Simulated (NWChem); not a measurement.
System: pyrazole (C$_{3}$H$_{4}$N$_{2}$); SMILES c1cn[nH]c1

Here is an NWChem input.

```
start job
memory heap 200 mb stack 900 mb global 1100 mb
geometry units angstroms noautosym nocenter noautoz
  C      0.034502     1.198460     0.000000
  C      1.123816     0.296436     0.000000
  N      0.722988    -0.974574     0.000000
  N     -0.624432    -0.890630     0.000000
  C     -1.084692     0.388163     0.000000
  H      0.060360     2.278291     0.000000
  H      2.182790     0.519742     0.000000
  H     -1.163677    -1.743201     0.000000
  H     -2.141540     0.614244     0.000000
end
basis spherical
  * library pcsseg-1
end
dft
  xc pbe0
  iterations 150
end
property
  shielding
end
task dft property
```

Coordinates come from a B3LYP/6-31G* (spherical d) optimisation.

GIAO values for the isolated, static molecule; σ is the absolute isotropic shielding, δ = σ(reference) − σ with the isolated reference molecule computed at the same levels (13C: tetramethylsilane, 1H: tetramethylsilane, 15N: ammonia).

Atoms are numbered as in the input.

**Question.** Give the results of this calculation. (PBE0/pcSseg-1, GIAO.) Quantities: δ C2 (ppm); δ N3 (ppm); δ N4 (ppm); δ C5 (ppm); δ H6 (ppm); δ H7 (ppm); δ H8 (ppm).

**Answer.** 
- δ C2 (ppm): 145.8
- δ N3 (ppm): 349.3
- δ N4 (ppm): 225.9
- δ C5 (ppm): 131.8
- δ H6 (ppm): 6.42
- δ H7 (ppm): 7.69
- δ H8 (ppm): 9.30
